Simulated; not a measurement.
# HfTa2: one candidate structure, part 2 of 4

Where does HfTa2 go from the start given, cubic Laves (C15) type (Fd-3m, No. 227)?

DFT PBE, scalar-relativistic, plane waves, PAW.

### 3 A loose first relaxation

Contents of input.yaml:

```yaml
crystal:
  lattice:
    - [0.0, 3.7653008072, 3.7653008072]
    - [3.7653008072, 0.0, 3.7653008072]
    - [3.7653008072, 3.7653008072, 0.0]
  atoms:
    - { symbol: Hf, position: [0.0, 0.0, 0.0] }
    - { symbol: Hf, position: [0.25, 0.25, 0.25] }
    - { symbol: Ta, position: [0.625, 0.625, 0.625] }
    - { symbol: Ta, position: [0.125, 0.625, 0.625] }
    - { symbol: Ta, position: [0.625, 0.625, 0.125] }
    - { symbol: Ta, position: [0.625, 0.125, 0.625] }
basis:
  ecutwfc: 420
kpoints:
  mp_grid: { grid: [4, 4, 4] }
hamiltonian:
  xc: pbe
scf:
  occupations: { method: gaussian, width: 0.1 }
  lower_state_search: "off"
output:
  forces: true
  stress: true
  eigenvalues: true
relax:
  adjacent_minimum: "off"
  f_tol: 0.04
  max_steps: 70
  cell: { stress_tol: 0.4 }
```

Run with:

```
$ dft run input.yaml --threads 1 --pin off --max-ram 2560MiB --backend cpu --events-out ev --progress --plain --runs-dir out
```

Log:

```text
Warning: RAYON_NUM_THREADS=1 ignored (pool sized by the plan → 1); use --threads N
Engine: dft, aarch64-unknown-linux-gnu
Pseudopotentials: kind: paw
Pseudopotential: Hf, paw, valence charge 26, recommended cutoff 420 eV (normal), Hf.paw
Pseudopotential: Ta, paw, valence charge 13, recommended cutoff 420 eV (normal), Ta.paw
Functional definition: PBE
  parameter kappa = 0.804
  parameter beta = 0.06672455060314922
  exchange = pbe_x(kappa = kappa, mu = beta*pi^2/3)
  correlation = pbe_c(beta = beta)
Crystal: 6 atoms, lattice volume = 106.765 Å³
Basis set: ecut = 420 eV, 2085 PW (Γ), exchange–correlation on 72×72×72 points (8 copies of the dense FFT grid, shifted against one another)
Bands: 63, of which v1, the nominal top of the filled ones, is band 52 counted from 1 (51 counted from 0)
Symmetry: 48 space group operations
Space group: Fd-3m (ITA 227), of the structure as read, at distance tolerance 4.7e-5 Å
k-points: 8 of 64
Non-local potential: Hf, projectors of the file, l = 0: 3, l = 1: 2, l = 2: 2, l = 3: 3
Non-local potential: Ta, projectors of the file, l = 0: 3, l = 1: 2, l = 2: 2, l = 3: 1
PAW form: soft (Blöchl's): semilocal exchange-correlation on the pseudo side does not see the compensation charge
PAW one-centre angular grid: Hf, 590 points (default); XC on 64 Gauss nodes
PAW one-centre angular grid: Ta, 590 points (default); XC on 64 Gauss nodes
Initial density: superposition of atomic densities (neutral atoms: chi_scale 0, normalization atom), corrected by the library's trained network
Initial wavefunctions: pseudopotential atomic-orbital guess
Functional: x = pbe(κ = 0.804, μ = 0.2195149727645171), c = pbe(β = 0.06672455060314922)
SCF iter   1: F=—  HF=-71170.280982 eV  |F-HF|=—  |Δ(HF+E_count)|=         —  Δρ=7.63e-3  dr2=6.81e-2  ethr=1.77e-3  ⟨swp⟩=4.6  Hψ=1899  notcnv=0  defer=2
preconditioner: auto → Resta (q_TF=auto, 2.716 Å⁻¹)  ε∞=4.3  [insulator: Δε(μ)=0.164 eV  Ē_g=18.987 eV  σ=0.100 eV  W_gap=0.64  n_scr=26 (ndim 8)  ℏωp=34.3 eV  f_vac=0.000  D(μ)=11.44/eV (n_scr^D=168)  ε∞_Penn≈4.3]
SCF iter   2: F=—  HF=-71170.263549 eV  |F-HF|=—  |Δ(HF+E_count)|=   1.74e-2  Δρ=4.03e-3  dr2=1.60e-2  ethr=6.55e-5  ⟨swp⟩=1.6  Hψ=591  notcnv=0  defer=2
SCF iter   3: F=—  HF=-71170.258760 eV  |F-HF|=—  |Δ(HF+E_count)|=   4.79e-3  Δρ=5.12e-4  dr2=2.20e-4  ethr=1.54e-5  ⟨swp⟩=2.0  Hψ=800  notcnv=0  defer=2
SCF iter   4: F=—  HF=-71170.258751 eV  |F-HF|=—  |Δ(HF+E_count)|=   9.03e-6  Δρ=1.40e-4  dr2=2.74e-5  ethr=2.12e-7  ⟨swp⟩=2.1  Hψ=786  notcnv=0  defer=2
SCF iter   5: F=—  HF=-71170.258731 eV  |F-HF|=—  |Δ(HF+E_count)|=   1.93e-5  Δρ=6.50e-5  dr2=3.30e-6  ethr=2.63e-8  ⟨swp⟩=2.8  Hψ=855  notcnv=0  defer=2
SCF iter   6: F=—  HF=-71170.258731 eV  |F-HF|=—  |Δ(HF+E_count)|=   1.01e-7  Δρ=1.73e-5  dr2=6.86e-7  ethr=3.17e-9  ⟨swp⟩=2.2  Hψ=711  notcnv=0  defer=2
SCF iter   7: F=-71170.258731 eV  HF=-71170.258731 eV  |F-HF|=3.11e-9  |Δ(HF+E_count)|=   1.10e-7  Δρ=3.11e-6  dr2=9.79e-9  ethr=9.62e-11  ⟨swp⟩=9.1  Hψ=2416  notcnv=0
SCF 1 converged in 7 iterations: F = -71170.258731 eV  dr2 = 9.79e-9
relax step   1: F+E_penalty+E_count = -71170.25873136 eV  Δ(F+E_penalty+E_count) = +0.000e0 eV  max|allowed force component| = 9.637e-19 eV/Å  Δτ_max = 0.0000 Å  P = +24.144 GPa  Ω = 106.765 Å³  (7 SCF iters, dr2 threshold 1.00e-7 eV, accepted)
Crystal: 6 atoms, lattice volume = 123.153 Å³
Basis set: ecut = 420 eV, 2421 PW (Γ), exchange–correlation on 72×72×72 points (8 copies of the dense FFT grid, shifted against one another)
Initial density: handed on by an earlier stage of this run
Initial wavefunctions: those handed on with the density
iter 1 solved again at ethr=2.01e-5 eV; its pass at ethr=3.10e-3 eV (dr2=2.09e-2 eV) is discarded
SCF iter   1: F=—  HF=-71171.176321 eV  |F-HF|=—  |Δ(HF+E_count)|=         —  Δρ=4.88e-3  dr2=2.04e-2  ethr=2.01e-5  ⟨swp⟩=2.0  Hψ=2971  notcnv=0
preconditioner: auto → Kerker (q_TF=auto, 2.653 Å⁻¹)  [metal: Δε(μ)=0.044 eV  Ē_g=9.118 eV  σ=0.100 eV  W_gap=0.23  n_scr=50 (ndim 8)  ℏωp=25.0 eV  f_vac=0.000  D(μ)=19.42/eV (n_scr^D=330)]
SCF iter   2: F=—  HF=-71171.178272 eV  |F-HF|=—  |Δ(HF+E_count)|=   1.95e-3  Δρ=2.79e-3  dr2=7.67e-3  ethr=1.96e-5  ⟨swp⟩=2.2  Hψ=702  notcnv=0
SCF iter   3: F=—  HF=-71171.179177 eV  |F-HF|=—  |Δ(HF+E_count)|=   9.05e-4  Δρ=5.53e-4  dr2=4.02e-4  ethr=7.38e-6  ⟨swp⟩=2.0  Hψ=746  notcnv=0
SCF iter   4: F=—  HF=-71171.178591 eV  |F-HF|=—  |Δ(HF+E_count)|=   5.86e-4  Δρ=3.10e-4  dr2=8.78e-5  ethr=3.87e-7  ⟨swp⟩=2.2  Hψ=917  notcnv=0
SCF iter   5: F=—  HF=-71171.178553 eV  |F-HF|=—  |Δ(HF+E_count)|=   3.77e-5  Δρ=8.71e-5  dr2=8.33e-6  ethr=8.45e-8  ⟨swp⟩=2.0  Hψ=881  notcnv=0
SCF iter   6: F=—  HF=-71171.178555 eV  |F-HF|=—  |Δ(HF+E_count)|=   1.71e-6  Δρ=2.51e-5  dr2=5.16e-7  ethr=5.77e-10  ⟨swp⟩=7.1  Hψ=2849  notcnv=0
SCF iter   7: F=-71171.178555 eV  HF=-71171.178555 eV  |F-HF|=1.79e-9  |Δ(HF+E_count)|=   1.63e-7  Δρ=3.94e-6  dr2=1.32e-8  ethr=4.96e-10  ⟨swp⟩=4.5  Hψ=1751  notcnv=0
SCF 2 converged in 7 iterations: F = -71171.178555 eV  dr2 = 1.32e-8
relax step   2: F+E_penalty+E_count = -71171.17855476 eV  Δ(F+E_penalty+E_count) = -9.198e-1 eV  max|allowed force component| = 5.416e-17 eV/Å  Δτ_max = 0.0000 Å  P = -2.918 GPa  Ω = 123.153 Å³  energy of the carried Pulay correction = -6.201e-3 eV  (7 SCF iters, dr2 threshold 6.00e-7 eV, accepted)
Crystal: 6 atoms, lattice volume = 121.149 Å³
iter 1 solved again at ethr=2.92e-7 eV; its pass at ethr=3.10e-3 eV (dr2=3.03e-4 eV) is discarded
SCF iter   1: F=—  HF=-71171.200896 eV  |F-HF|=—  |Δ(HF+E_count)|=         —  Δρ=5.79e-4  dr2=2.77e-4  ethr=2.92e-7  ⟨swp⟩=2.5  Hψ=2681  notcnv=0
preconditioner: auto → Kerker (q_TF=auto, 2.660 Å⁻¹)  [metal: Δε(μ)=0.047 eV  Ē_g=9.078 eV  σ=0.100 eV  W_gap=0.25  n_scr=50 (ndim 8)  ℏωp=25.2 eV  f_vac=0.000  D(μ)=18.09/eV (n_scr^D=282)]
SCF iter   2: F=—  HF=-71171.200886 eV  |F-HF|=—  |Δ(HF+E_count)|=   9.39e-6  Δρ=3.34e-4  dr2=1.08e-4  ethr=2.67e-7  ⟨swp⟩=1.0  Hψ=504  notcnv=0
SCF iter   3: F=—  HF=-71171.200890 eV  |F-HF|=—  |Δ(HF+E_count)|=   3.36e-6  Δρ=4.86e-5  dr2=2.41e-6  ethr=1.03e-7  ⟨swp⟩=2.0  Hψ=725  notcnv=0
SCF iter   4: F=—  HF=-71171.200885 eV  |F-HF|=—  |Δ(HF+E_count)|=   4.97e-6  Δρ=3.76e-5  dr2=1.24e-6  ethr=2.31e-9  ⟨swp⟩=3.0  Hψ=1068  notcnv=0
iter 5 did not close the SCF: its close was put off for the readings that it lacked (scf_convergence_deferred on its scf_iter line)
SCF iter   5: F=-71171.200884 eV  HF=-71171.200884 eV  |F-HF|=4.75e-8  |Δ(HF+E_count)|=   2.33e-7  Δρ=1.16e-5  dr2=1.32e-7  ethr=1.19e-9  ⟨swp⟩=2.0  Hψ=881  notcnv=0
SCF iter   6: F=-71171.200884 eV  HF=-71171.200884 eV  |F-HF|=7.57e-9  |Δ(HF+E_count)|=   5.82e-9  Δρ=2.65e-6  dr2=5.56e-9  ethr=1.27e-10  ⟨swp⟩=3.0  Hψ=1919  notcnv=0
SCF 3 converged in 6 iterations: F = -71171.200884 eV  dr2 = 5.56e-9
relax step   3: F+E_penalty+E_count = -71171.20088446 eV  Δ(F+E_penalty+E_count) = -2.233e-2 eV  max|allowed force component| = 4.395e-17 eV/Å  Δτ_max = 0.0000 Å  P = -0.509 GPa  Ω = 121.149 Å³  energy of the carried Pulay correction = -5.490e-3 eV  (6 SCF iters, dr2 threshold 6.00e-7 eV, accepted)
Crystal: 6 atoms, lattice volume = 120.734 Å³
Basis set: ecut = 420 eV, 2397 PW (Γ), exchange–correlation on 72×72×72 points (8 copies of the dense FFT grid, shifted against one another)
iter 1 solved again at ethr=2.32e-8 eV; its pass at ethr=3.10e-3 eV (dr2=2.42e-5 eV) is discarded
SCF iter   1: F=—  HF=-71171.201694 eV  |F-HF|=—  |Δ(HF+E_count)|=         —  Δρ=1.27e-4  dr2=1.36e-5  ethr=2.32e-8  ⟨swp⟩=3.0  Hψ=2488  notcnv=0
preconditioner: auto → Kerker (q_TF=auto, 2.661 Å⁻¹)  [metal: Δε(μ)=0.047 eV  Ē_g=9.084 eV  σ=0.100 eV  W_gap=0.25  n_scr=50 (ndim 8)  ℏωp=25.3 eV  f_vac=0.000  D(μ)=18.00/eV (n_scr^D=282)]
SCF iter   2: F=—  HF=-71171.201676 eV  |F-HF|=—  |Δ(HF+E_count)|=   1.82e-5  Δρ=7.25e-5  dr2=4.98e-6  ethr=1.31e-8  ⟨swp⟩=1.1  Hψ=505  notcnv=0
SCF iter   3: F=—  HF=-71171.201676 eV  |F-HF|=—  |Δ(HF+E_count)|=   3.73e-9  Δρ=1.19e-5  dr2=1.45e-7  ethr=4.79e-9  ⟨swp⟩=2.0  Hψ=764  notcnv=0
iter 4 did not close the SCF: its close was put off for the readings that it lacked (scf_convergence_deferred on its scf_iter line)
SCF iter   4: F=-71171.201675 eV  HF=-71171.201676 eV  |F-HF|=8.44e-8  |Δ(HF+E_count)|=   1.71e-7  Δρ=7.76e-6  dr2=6.12e-8  ethr=1.39e-10  ⟨swp⟩=3.0  Hψ=1047  notcnv=0
iter 5 did not close the SCF: its close was put off for the readings that it lacked (scf_convergence_deferred on its scf_iter line)
SCF iter   5: F=-71171.201676 eV  HF=-71171.201676 eV  |F-HF|=3.09e-9  |Δ(HF+E_count)|=   2.38e-8  Δρ=2.88e-6  dr2=7.99e-9  ethr=5.88e-11  ⟨swp⟩=2.0  Hψ=881  notcnv=0
SCF iter   6: F=-71171.201676 eV  HF=-71171.201676 eV  |F-HF|=3.64e-10  |Δ(HF+E_count)|=  1.75e-10  Δρ=5.73e-7  dr2=2.70e-10  ethr=7.69e-12  ⟨swp⟩=2.0  Hψ=1533  notcnv=0
SCF 4 converged in 6 iterations: F = -71171.201676 eV  dr2 = 2.70e-10
relax step   4: F+E_penalty+E_count = -71171.20167551 eV  Δ(F+E_penalty+E_count) = -7.910e-4 eV  max|allowed force component| = 3.932e-17 eV/Å  Δτ_max = 0.0000 Å  P = +0.014 GPa  Ω = 120.734 Å³  energy of the carried Pulay correction = -5.341e-3 eV  (6 SCF iters, dr2 threshold 6.00e-7 eV, accepted)
Basis set: ecut = 420 eV, 2397 PW (Γ), exchange–correlation on 80×80×80 points (8 copies of the dense FFT grid, shifted against one another)
Initial wavefunctions: pseudopotential atomic-orbital guess (no wavefunctions were taken with the density)
iter 1 solved again at ethr=3.50e-8 eV; its pass at ethr=3.10e-3 eV (dr2=3.63e-5 eV) is discarded
SCF iter   1: F=—  HF=-71171.207684 eV  |F-HF|=—  |Δ(HF+E_count)|=         —  Δρ=5.59e-4  dr2=1.69e-5  ethr=3.50e-8  ⟨swp⟩=3.0  Hψ=2979  notcnv=0
preconditioner: auto → Kerker (q_TF=auto, 2.661 Å⁻¹)  [metal: Δε(μ)=0.047 eV  Ē_g=9.085 eV  σ=0.100 eV  W_gap=0.25  n_scr=50 (ndim 8)  ℏωp=25.3 eV  f_vac=0.000  D(μ)=18.02/eV (n_scr^D=282)]
SCF iter   2: F=—  HF=-71171.208107 eV  |F-HF|=—  |Δ(HF+E_count)|=   4.24e-4  Δρ=2.87e-4  dr2=5.46e-6  ethr=1.63e-8  ⟨swp⟩=2.0  Hψ=776  notcnv=0
SCF iter   3: F=—  HF=-71171.208215 eV  |F-HF|=—  |Δ(HF+E_count)|=   1.08e-4  Δρ=1.39e-4  dr2=1.18e-6  ethr=5.25e-9  ⟨swp⟩=2.0  Hψ=681  notcnv=0
SCF iter   4: F=—  HF=-71171.208249 eV  |F-HF|=—  |Δ(HF+E_count)|=   3.42e-5  Δρ=4.51e-6  dr2=9.38e-9  ethr=1.14e-9  ⟨swp⟩=2.0  Hψ=873  notcnv=0
iter 5 did not close the SCF: its close was put off for the readings that it lacked (scf_convergence_deferred on its scf_iter line)
SCF iter   5: F=-71171.208249 eV  HF=-71171.208249 eV  |F-HF|=7.71e-10  |Δ(HF+E_count)|=   1.52e-8  Δρ=1.20e-6  dr2=1.55e-9  ethr=9.02e-12  ⟨swp⟩=2.0  Hψ=793  notcnv=0
SCF iter   6: F=-71171.208249 eV  HF=-71171.208249 eV  |F-HF|=2.91e-11  |Δ(HF+E_count)|=  7.28e-11  Δρ=2.66e-7  dr2=9.13e-11  ethr=1.49e-12  ⟨swp⟩=2.8  Hψ=1858  notcnv=0
SCF 5 converged in 6 iterations: F = -71171.208249 eV  dr2 = 9.13e-11
relax step   5: F+E_penalty+E_count = -71171.20824940 eV  Δ(F+E_penalty+E_count) = -6.574e-3 eV  max|allowed force component| = 3.932e-17 eV/Å  Δτ_max = 0.0000 Å  P = +0.042 GPa  Ω = 120.734 Å³  stress off target by 4.23e-2 GPa  SCF on the basis re-selected at this cell (its energy is not comparable with the rows above)  (6 SCF iters)
basis re-selected at this cell: Δ(F+E_penalty+E_count) = -6.574e-3 eV, ΔP = +0.029 GPa vs the last step (what re-selecting the basis moved, of the pressure what is left beyond the Pulay correction that the steps carried, after the strain that the cell walked since its last selection, with what the two solves' SCF thresholds leave and, on support functions, any second-order correction that the steps lacked; it is no measure of the basis error at this ecutwfc). The dense FFT grid was sized anew with the basis: this SCF ran on 40×40×40 points, the steps before it on 36×36×36, so part of this shift can come from that change (see relax.cell in the input reference). This SCF's stress stands 4.23e-2 GPa from its target on what of the cell is left free (relax.cell.stress_tol is 4.00e-1 GPa) and its largest allowed force component is 3.93e-17 eV/Å (relax.f_tol is 4.00e-2 eV/Å): within both
SCF converged after 6 iterations
Free energy (F): -71171.208249 eV
Harris-Foulkes:  -71171.208249 eV  (|F-HF|=2.91e-11)
Internal energy: -71171.118147 eV  (E = F + TS)
E sigma→0 (E₀):  -71171.163198 eV
Entropy (-TS):   -0.090103 eV (-15.017 meV/atom)
Fermi energy:    18.035259 eV
--- Per-component energies (eV) ---
  E_band       = -430.484218
  E_kinetic    = 2305.851364
  E_local      = -13414.886620  (includes V_loc(G=0)·N_el)
  E_nonlocal   = -2426.757850
  E_hartree    = 6026.665580
  E_xc         = -1471.337165
  E_vxc        = -1345.171448  (∫ρ·V_xc dr)
  E_paw        = -47440.536028  (= ΣΔE_a)
  E_vpaw       = 2397.147323  (= ΣTr[D̂ρ^β])
  E_aug_tail   = 0.000595  (compensation charges beyond the density's cutoff)
  E_ewald      = -14750.118022
  E_smearing   = -0.090103  (= −TS)
  E_closure    = 0.000000  (closes the sum)
  Σ components = -71171.208249   (vs F -71171.208249, Δ=0.00e0)
--- Forces (eV/Å), atoms counted from 1 ---
  atom   1  Hf     0.00000000     0.00000000     0.00000000
  atom   2  Hf    -0.00000000    -0.00000000    -0.00000000
  atom   3  Ta     0.00000000    -0.00000000     0.00000000
  atom   4  Ta     0.00000000    -0.00000000    -0.00000000
  atom   5  Ta     0.00000000    -0.00000000    -0.00000000
  atom   6  Ta     0.00000000     0.00000000    -0.00000000
  max |Σ_I F_I| component: 4.06e-28 eV/Å
--- Stress (GPa, compression-positive) ---
        0.042294       0.000000       0.000000
        0.000000       0.042294       0.000000
        0.000000       0.000000       0.042294
  P = ⅓ Tr σ = 0.0423 GPa (0.423 kbar)
--- Band table (eV; the first three rows and the last of 8) ---
  k-point 0: bands = ["-48.7804", "-48.6308", "-48.6308", "-48.6308", "-43.3515", "-43.3363", "-16.4168", "-15.6868", "-15.6868", "-15.6868", "-15.4536", "-15.4536", "-14.8735", "-14.8735", "-14.8735", "-14.6772", "-14.6772", "-14.6772", "-12.0251", "-12.0251", "-12.0251", "-11.8982", "-11.8982", "-11.8982", "6.6656", "6.6731", "6.6731", "6.6731", "6.6762", "6.6762", "6.6762", "6.6864", "6.6864", "6.6864", "6.6898", "6.6898", "6.6898", "6.6911", "10.7590", "13.5504", "14.9429", "14.9429", "14.9429", "16.1106", "16.1106", "16.1106", "17.0921", "17.0921", "18.0458", "18.0458", "18.5862", "18.5862", "18.5862", "20.2292", "20.2292", "20.2292", "20.7771", "20.8689", "20.8689", "21.9959", "21.9959", "21.9959", "22.9341"]
  k-point 1: bands = ["-48.7649", "-48.6466", "-48.6308", "-48.6308", "-43.3499", "-43.3379", "-16.2822", "-15.6344", "-15.6286", "-15.6286", "-15.4119", "-15.4119", "-14.9649", "-14.9649", "-14.8968", "-14.8734", "-14.6986", "-14.6986", "-12.0235", "-12.0235", "-12.0146", "-11.9150", "-11.8975", "-11.8975", "6.6675", "6.6727", "6.6727", "6.6727", "6.6768", "6.6792", "6.6792", "6.6839", "6.6839", "6.6857", "6.6895", "6.6895", "6.6896", "6.6900", "11.4540", "13.9293", "15.1505", "15.1918", "15.1918", "15.3694", "16.4186", "16.4186", "17.3208", "17.3208", "17.8581", "18.0364", "18.0364", "18.3362", "18.3362", "19.8909", "20.1999", "20.1999", "20.2533", "20.5027", "20.5027", "21.8235", "22.0186", "22.0186", "22.9439"]
  k-point 2: bands = ["-48.7433", "-48.6685", "-48.6308", "-48.6308", "-43.3478", "-43.3401", "-16.1316", "-15.5850", "-15.5850", "-15.3700", "-15.3441", "-15.2379", "-15.2379", "-15.1840", "-15.1840", "-14.8733", "-14.7102", "-14.7102", "-12.0219", "-12.0219", "-12.0200", "-11.9158", "-11.8967", "-11.8967", "6.6696", "6.6723", "6.6760", "6.6760", "6.6764", "6.6766", "6.6766", "6.6849", "6.6857", "6.6857", "6.6867", "6.6867", "6.6888", "6.6901", "12.7708", "13.5933", "14.5567", "15.4623", "15.4623", "15.9708", "16.9965", "16.9965", "17.6716", "17.6716", "17.7043", "17.7043", "17.7193", "17.9504", "17.9504", "17.9885", "20.1110", "20.1110", "20.4405", "20.7052", "20.7052", "21.4011", "21.4011", "21.6669", "22.1150"]
  k-point 7: bands = ["-48.7060", "-48.7060", "-48.6308", "-48.6308", "-43.3440", "-43.3440", "-15.7967", "-15.7967", "-15.4748", "-15.4748", "-15.2599", "-15.2599", "-15.2472", "-15.2472", "-14.9989", "-14.9989", "-14.8190", "-14.8190", "-12.0363", "-12.0363", "-11.9603", "-11.9603", "-11.8897", "-11.8897", "6.6719", "6.6719", "6.6765", "6.6765", "6.6767", "6.6767", "6.6815", "6.6815", "6.6833", "6.6833", "6.6869", "6.6869", "6.6891", "6.6891", "14.1306", "14.1306", "14.5931", "14.5931", "16.3648", "16.3648", "16.5673", "16.5673", "17.1459", "17.1459", "17.3791", "17.3791", "17.9467", "17.9467", "18.3347", "18.3347", "18.9371", "18.9371", "20.2813", "20.2813", "21.6692", "21.6692", "21.8507", "21.8507", "22.5043"]
--- Relaxed structure (4 steps of the walk, 4 accepted, 1 SCFs on fresh bases) ---
  F+E_penalty+E_count = -71171.20824940 eV   max|allowed force component| = 3.932e-17 eV/Å   (the final SCF, on the basis selected at the relaxed cell)
  cell:  # Å, volume = 120.7343 Å³
    - [1.7754186927120572e-34, 3.922836798193169, 3.922836798193169]
    - [3.922836798193169, 3.749875355459099e-34, 3.922836798193169]
    - [3.922836798193169, 3.922836798193169, -6.3692150411195e-36]
  atoms:
    - { symbol: Hf, position: [-1.2268599826534592e-34, 1.1460291321119171e-33, -2.2512291854112634e-34] }
    - { symbol: Hf, position: [0.25, 0.25, 0.25] }
    - { symbol: Ta, position: [0.625, 0.625, 0.625] }
    - { symbol: Ta, position: [0.12499999999999989, 0.625, 0.625] }
    - { symbol: Ta, position: [0.625, 0.625, 0.12499999999999989] }
    - { symbol: Ta, position: [0.625, 0.12499999999999989, 0.625] }
```

It took 24 s on 1 thread of Arm Neoverse V1, shared host; peak memory 0.41 GiB.

Step by step:

| step | E - E(step 1) (eV/cell) | largest force component (eV/Å) | pressure (GPa) | volume (Å³) |
| --- | --- | --- | --- | --- |
| 1 | 0.0000 | 0.0000 | 24.14 | 106.77 |
| 2 | -0.9198 | 0.0000 | -2.92 | 123.15 |
| 3 | -0.9422 | 0.0000 | -0.51 | 121.15 |
| 4 | -0.9429 | 0.0000 | 0.01 | 120.73 |
| 5 | -0.9495 | 0.0000 | 0.04 | 120.73 |

Step 1 is the start. Step 5 repeats the geometry before it on a plane-wave basis chosen anew for that cell, so its energy need not be comparable with the rows above.

Lengths and angles in the start's conventional setting:

|  | before | after | change |
| --- | --- | --- | --- |
| a (Å) | 7.531 | 7.846 | +4.2 % |
| b (Å) | 7.531 | 7.846 | +4.2 % |
| c (Å) | 7.531 | 7.846 | +4.2 % |
| volume (Å³/atom) | 17.79 | 20.12 | +13.1 % |
| shortest distance (Å) | 2.662 | 2.774 | +4.2 % |
| space group (0.01 Å) | Fd-3m | Fd-3m | same |

The run keeps the 48 symmetry operations of the start, so it could not have lowered the symmetry.

(Continued in part 3 of 4.)
